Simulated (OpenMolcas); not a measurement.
# GaCl3 (gallium trichloride (monomer)): a chain of runs, part 2 of 3

OpenMolcas 26.06.

### Step 5. The energy along one coordinate at SC-NEVPT2(2,2)/ANO-RCC-VDZP (DKH2, RICD fitting, pt2 variant SC-NEVPT2) (run 4)

Input file step4.input:

```
* Cl3Ga NEVPT2
>>> EXPORT MOLCAS_PRINT=2
>>> COPY $CurrDir/step2.RasOrb $Project.RasOrb
>>> ForEach K in (1, 2, 3, 4, 5, 6, 7, 8, 9)

&GATEWAY
 Coord=$CurrDir/point$K.xyz
 Basis=ANO-RCC-VDZP
 Group=NoSym
 RICD

&SEWARD

&RASSCF
 FileOrb=$Project.RasOrb
 Spin=1
 Nactel=2 0 0
 Inactive=40
 Ras2=2
 OrbListing=Nothing
 OrbAppear=Compact

&CASPT2
 SC-NEVPT2
 Frozen=24
>>> EndDo
```

The run is started by

```sh
$ export MOLCAS_MEM=1860
$ pymolcas step4.input > step4.log
```

Output:

```text
--- Start Module: gateway ---

                                              &GATEWAY

                       available to each process: 1.9 GB of memory, 1 thread

++    Symmetry information:
      ---------------------

                    Character Table for C1

                             E
                    a        1  x, y, xy, Rz, z, xz, Ry, yz, Rx, I
--

++    Basis set information:
      ----------------------

      Basis set label: CL.ANO-RCC...4S3P1D.

      Electronic valence basis set:
      ------------------
      Associated Effective Charge  17.000000 au
      Associated Actual Charge     17.000000 au
      Nuclear Model: Point charge

      Shell  nPrim  nBasis  Cartesian Spherical Contaminant
         s      17       4        X
         p      12       3        X
         d       5       1                 X

      Basis set label: GA.ANO-RCC...5S4P2D.

      Electronic valence basis set:
      ------------------
      Associated Effective Charge  31.000000 au
      Associated Actual Charge     31.000000 au
      Nuclear Model: Point charge

      Shell  nPrim  nBasis  Cartesian Spherical Contaminant
         s      20       5        X
         p      17       4        X
         d      11       2                 X

      Basis set label: CL.ANO-RCC...4S3P1D.

      Electronic valence basis set:
      ------------------
      Associated Effective Charge  17.000000 au
      Associated Actual Charge     17.000000 au
      Nuclear Model: Point charge

      Shell  nPrim  nBasis  Cartesian Spherical Contaminant
         s      17       4        X
         p      12       3        X
         d       5       1                 X
--

++    Molecular structure info:
      -------------------------

                    ************************************************
                    **** Cartesian Coordinates / bohr, angstrom ****
                    ************************************************

     Center  Label                x              y              z                     x              y              z
        1      CL1              1.476332       0.628661       3.208500              0.781241       0.332673       1.697865
        2      GA2              0.026078      -0.028535      -0.009638              0.013800      -0.015100      -0.005100
        3      CL3             -0.170642      -3.770004      -1.382524             -0.090300      -1.995000      -0.731600
        4      CL4             -1.388382       2.982555      -2.213058             -0.734700       1.578300      -1.171100

                    ***************************************
                    *    InterNuclear Distances / bohr    *
                    ***************************************

               1 CL1           2 GA2           3 CL3           4 CL4
    1 CL1      0.000000
    2 GA2      3.590480        0.000000
    3 CL3      6.567973        3.990251        0.000000
    4 CL4      6.568157        3.990291        6.911564        0.000000

                    *******************************************
                    *    InterNuclear Distances / angstrom    *
                    *******************************************

               1 CL1           2 GA2           3 CL3           4 CL4
    1 CL1      0.000000
    2 GA2      1.900000        0.000000
    3 CL3      3.475622        2.111550        0.000000
    4 CL4      3.475719        2.111571        3.657442        0.000000
--

            Nuclear Potential Energy            540.73502390 au

--- Stop Module: gateway /rc=_RC_ALL_IS_WELL_ ---
--- Module gateway spent 4 seconds ---

--- Start Module: seward ---

                                              &SEWARD

                       available to each process: 1.9 GB of memory, 1 thread

               SEWARD will generate:
                  Multipole Moment integrals up to order  2
                  Kinetic Energy integrals
                  Nuclear Attraction integrals (point charge)
                  One-Electron Hamiltonian integrals
                  Velocity integrals
                  Relativistic Douglas-Kroll-Hess integrals:
                    - Parametrization         : EXP
                    - DKH order of Hamiltonian: 2
                    - DKH order of Properties : 0
                         - multipole moment operators
                         - electric potential operators
                         - contact operators
                  Orbital angular momentum around ( -0.0063  -0.0433  -0.0817 )
                  Velocity quadrupole around ( -0.0063  -0.0433  -0.0817 )
                  Atomic mean-field integrals
                  RI decomposed two-electron repulsion integrals stored Cholesky style
                   - acCD auxiliary basis
                   - CD Threshold:   1.00E-04

                   Integrals are discarded if absolute value <: 1.00E-14
                   Integral cutoff threshold is set to       <: 1.00E-16

            Nuclear Potential Energy            540.73502390 au

      Basis set specifications :
      Symmetry species         a
      Basis functions           81

--- Stop Module: seward /rc=_RC_ALL_IS_WELL_ ---
--- Module seward spent 3 seconds ---

--- Start Module: rasscf ---

                                              &RASSCF

                       available to each process: 1.9 GB of memory, 1 thread

      Header of the ONEINT file:
      --------------------------

      OrdInt status: non-squared

[... 78 lines left out ...]
                                         RASSCF iterations: Energy and convergence statistics
[... 23 lines left out ...]
      conf/sym  11     Coeff  Weight
[... 24 lines left out ...]
      Final state energy(ies):
[... 109 lines left out ...]
      Spin density orbitals for root   1 are written to the SPDORB.1 file
[... 93 lines left out ...]
      Reference energy:       -3325.0785658865
[... 16 lines left out ...]
      Total energy:           -3325.7420544090
[... 261 lines left out ...]
      Convergence after 13 iterations
[... 16 lines left out ...]
      Natural orbitals and occupation numbers for root  1
[... 23 lines left out ...]
::    RASSCF root number  1 Total energy:  -3325.10237691
[... 118 lines left out ...]
 ###    WARNING: User changed nr of frozen orbitals.                         ###
[... 84 lines left out ...]
      Total energy:           -3325.7656022571
[... 15 lines left out ...]
      Reference weight:           0.81457
[... 266 lines left out ...]
      Note: transformation to natural orbitals
[... 12 lines left out ...]
      *                                                    Final results                                                     *
[... 20 lines left out ...]
      Von Neumann Entropy (Root   1) =  0.10026
[... 164 lines left out ...]
      Imaginary shift                            0.00
[... 40 lines left out ...]
      Reference weight:           0.80995
[... 27 lines left out ...]
::    SC-NEVPT2 Root  1     Total energy:  -3325.76220715
[... 255 lines left out ...]
      printout of CI-coefficients larger than  0.05 for root  1
[... 12 lines left out ...]
++    Final optimization conditions:
[... 46 lines left out ...]
      Dipole Moment (debye):
[... 153 lines left out ...]
 Compute H0 matrices for state    1
[... 29 lines left out ...]
  FINAL SC-NEVPT2 RESULT:
[... 185 lines left out ...]
      Nuclear repulsion energy =  464.91989087
[... 91 lines left out ...]
      energy=   -3325.025386
[... 15 lines left out ...]
      RASSCF energy for state  1                  -3325.02538581
[... 118 lines left out ...]
      Natural orbitals for root   1 are written to the RASORB.1 file
[... 92 lines left out ...]
  FINAL PC-NEVPT2 RESULT:
[... 15 lines left out ...]
      Reference energy:       -3325.0253858154
[... 252 lines left out ...]
                                         RASSCF iterations: Energy and convergence statistics
[... 23 lines left out ...]
      conf/sym  11     Coeff  Weight
[... 24 lines left out ...]
      Final state energy(ies):
[... 110 lines left out ...]
      Spin density orbitals for root   1 are written to the SPDORB.1 file
[... 93 lines left out ...]
      Reference energy:       -3324.9941682009
[... 16 lines left out ...]
      Total energy:           -3325.6487723828
[... 260 lines left out ...]
      Convergence after 12 iterations
[... 16 lines left out ...]
      Natural orbitals and occupation numbers for root  1
[... 23 lines left out ...]
::    RASSCF root number  1 Total energy:  -3324.98195766
[... 119 lines left out ...]
 ###    WARNING: User changed nr of frozen orbitals.                         ###
[... 84 lines left out ...]
      Total energy:           -3325.6313448167
[... 15 lines left out ...]
      Reference weight:           0.81406
[... 266 lines left out ...]
      Note: transformation to natural orbitals
[... 12 lines left out ...]
      *                                                    Final results                                                     *
[... 20 lines left out ...]
      Von Neumann Entropy (Root   1) =  0.99461
[... 164 lines left out ...]
      Imaginary shift                            0.00
[... 40 lines left out ...]
      Reference weight:           0.81465
[... 27 lines left out ...]
::    SC-NEVPT2 Root  1     Total energy:  -3325.62727685
[... 255 lines left out ...]
      printout of CI-coefficients larger than  0.05 for root  1
[... 12 lines left out ...]
++    Final optimization conditions:
[... 46 lines left out ...]
      Dipole Moment (debye):
[... 57 lines left out ...]
      NBO located      1.008 non-bonded electrons on atom CL3
      NBO located      0.995 non-bonded electrons on atom CL3
      NBO located      1.000 non-bonded electrons on atom CL3
      NBO located      1.000 non-bonded electrons on atom CL3
      NBO located      1.000 non-bonded electrons on atom CL3
      NBO located      1.000 non-bonded electrons on atom CL3
      NBO located      1.000 non-bonded electrons on atom CL3
      NBO located      1.010 non-bonded electrons on atom CL4
      NBO located      1.000 non-bonded electrons on atom CL4
      NBO located      1.000 non-bonded electrons on atom CL4
      NBO located      1.000 non-bonded electrons on atom CL4
      NBO located      1.000 non-bonded electrons on atom CL4
      NBO located      1.000 non-bonded electrons on atom CL4
      The remaining    8.225 electrons are to be considered as diffuse
--

--

      Average orbitals are written to the RASORB file
      Natural orbitals for root   1 are written to the RASORB.1 file
      Spin density orbitals for root   1 are written to the SPDORB.1 file

--- Stop Module: rasscf /rc=_RC_ALL_IS_WELL_ ---
--- Module rasscf spent 3 seconds ---

--- Start Module: caspt2 ---

                                              &CASPT2

                       available to each process: 1.9 GB of memory, 1 thread

 ###############################################################################
 ###    WARNING: User changed nr of frozen orbitals.                         ###
 ###############################################################################

++    Wave function specifications:
      -----------------------------

      Number of closed shell electrons          32
      Number of electrons in active shells       2
      Max number of holes in RAS1 space          0
      Max number of electrons in RAS3 space      0
      Number of inactive orbitals               16
      Number of active orbitals                  2
      Number of secondary orbitals              39
      Spin quantum number                      0.0
      State symmetry                             1
      Number of CSFs                             3
      Number of CASSCF root(s) available         1
      NEVPT2 state passed to geometry opt.       1
      A file JOBMIX will be created
      This is a CASSCF or RASSCF reference function
--

++    Orbital specifications:
      -----------------------

      Symmetry species                           1
                                                 a
      Frozen orbitals                           24
      Inactive orbitals                         16
      Active orbitals                            2
      Secondary orbitals                        39
      Deleted orbitals                           0
      Number of basis functions                 81
--

++    NEVPT2 specifications:
      ----------------------

      Type of calculation                        SS-NEVPT2
      Internal contraction for energies          partially and strongly contracted
                                                 (PC-NEVPT2 and SC-NEVPT2)
      Denominator threshold for SC-NEVPT2        1.00E-09
      Fock operator                              state-specific
      0th-order Hamiltonian                      DYALL
      IPEA shift                                 0.00
      Real shift                                 0.00
      Imaginary shift                            0.00
      The input orbitals will be transformed to quasi-canonical
--

--------------------------------------------------------------------------------
 Estimated memory requirements:
  POLY3 :                   250070
  RHS:                      475156
  SIGMA :                   462160
  PRPCTL:                        0
 Available workspace:    232488312

++ NEVPT2 computation for group   1

********************************************************************************
 Multi-State initialization phase begins for group   1
--------------------------------------------------------------------------------
********************************************************************************
 Compute H0 matrices for state    1
--------------------------------------------------------------------------------
--------------------------------------------------------------------------------
 H0 matrices have been computed.

********************************************************************************
  NEVPT2 EQUATION SOLUTION
--------------------------------------------------------------------------------

  Total nr of NEVPT2 parameters:
   Before reduction:      272681
   After  reduction:      267162

 Variance of |WF0>:       2.4954413804
-----------------------------------------------------------------------------------------------------------------------------

  FINAL PC-NEVPT2 RESULT:

      Reference energy:       -3324.9795008234
      E2 (Non-variational):      -0.6472465188
      E2 (Variational):          -0.6472465188
      Total energy:           -3325.6267473422
      Residual norm:              0.0000000000
      Reference weight:           0.81476

      Contributions to the PC-NEVPT2 correlation energy
      Active & Virtual Only:         -0.0000042669
      One Inactive Excited:          -0.0594190931
      Two Inactive Excited:          -0.5878231588

  FINAL SC-NEVPT2 RESULT:

      Reference energy:       -3324.9795008234
      E2 (Non-variational):      -0.6472459234
      E2 (Variational):          -0.6472459234
      Total energy:           -3325.6267467468
      Residual norm:              0.0000000000
      Reference weight:           0.81476

      Contributions to the SC-NEVPT2 correlation energy
      Active & Virtual only:         -0.0000042745
      One Inactive Excited:          -0.0594185106
      Two Inactive Excited:          -0.5878231383

   (Skip denominator check etc. with SC-NEVPT2 wavefunction)

   (Skipping property calculation,
    use PROP keyword to activate)
--

  Total SC-NEVPT2 energies:
::    SC-NEVPT2 Root  1     Total energy:  -3325.62674675

  A NEW JOBIPH FILE NAMED 'JOBMIX' IS PREPARED.
********************************************************************************
--- Stop Module: caspt2 /rc=_RC_ALL_IS_WELL_ ---

>>> END FOREACH

.##################.
.# Happy landing! #.
.##################.

    Timing: Wall=104.78 User=90.85 System=12.41
```

Run time: 1.8 min. Hardware: 1 thread of AMD EPYC 7R43 (Zen 3), shared host; peak memory 0.25 GiB.

The scan, from its lowest point:

```csv
Ga2–Cl1 (Å),energy (kJ/mol)
1.900,61.5
2.112,0.0
2.323,8.6
2.639,91.0
3.062,205.9
3.590,306.4
4.223,352.3
5.068,362.9
6.335,364.3
```

(Continued in part 3 of 3.)
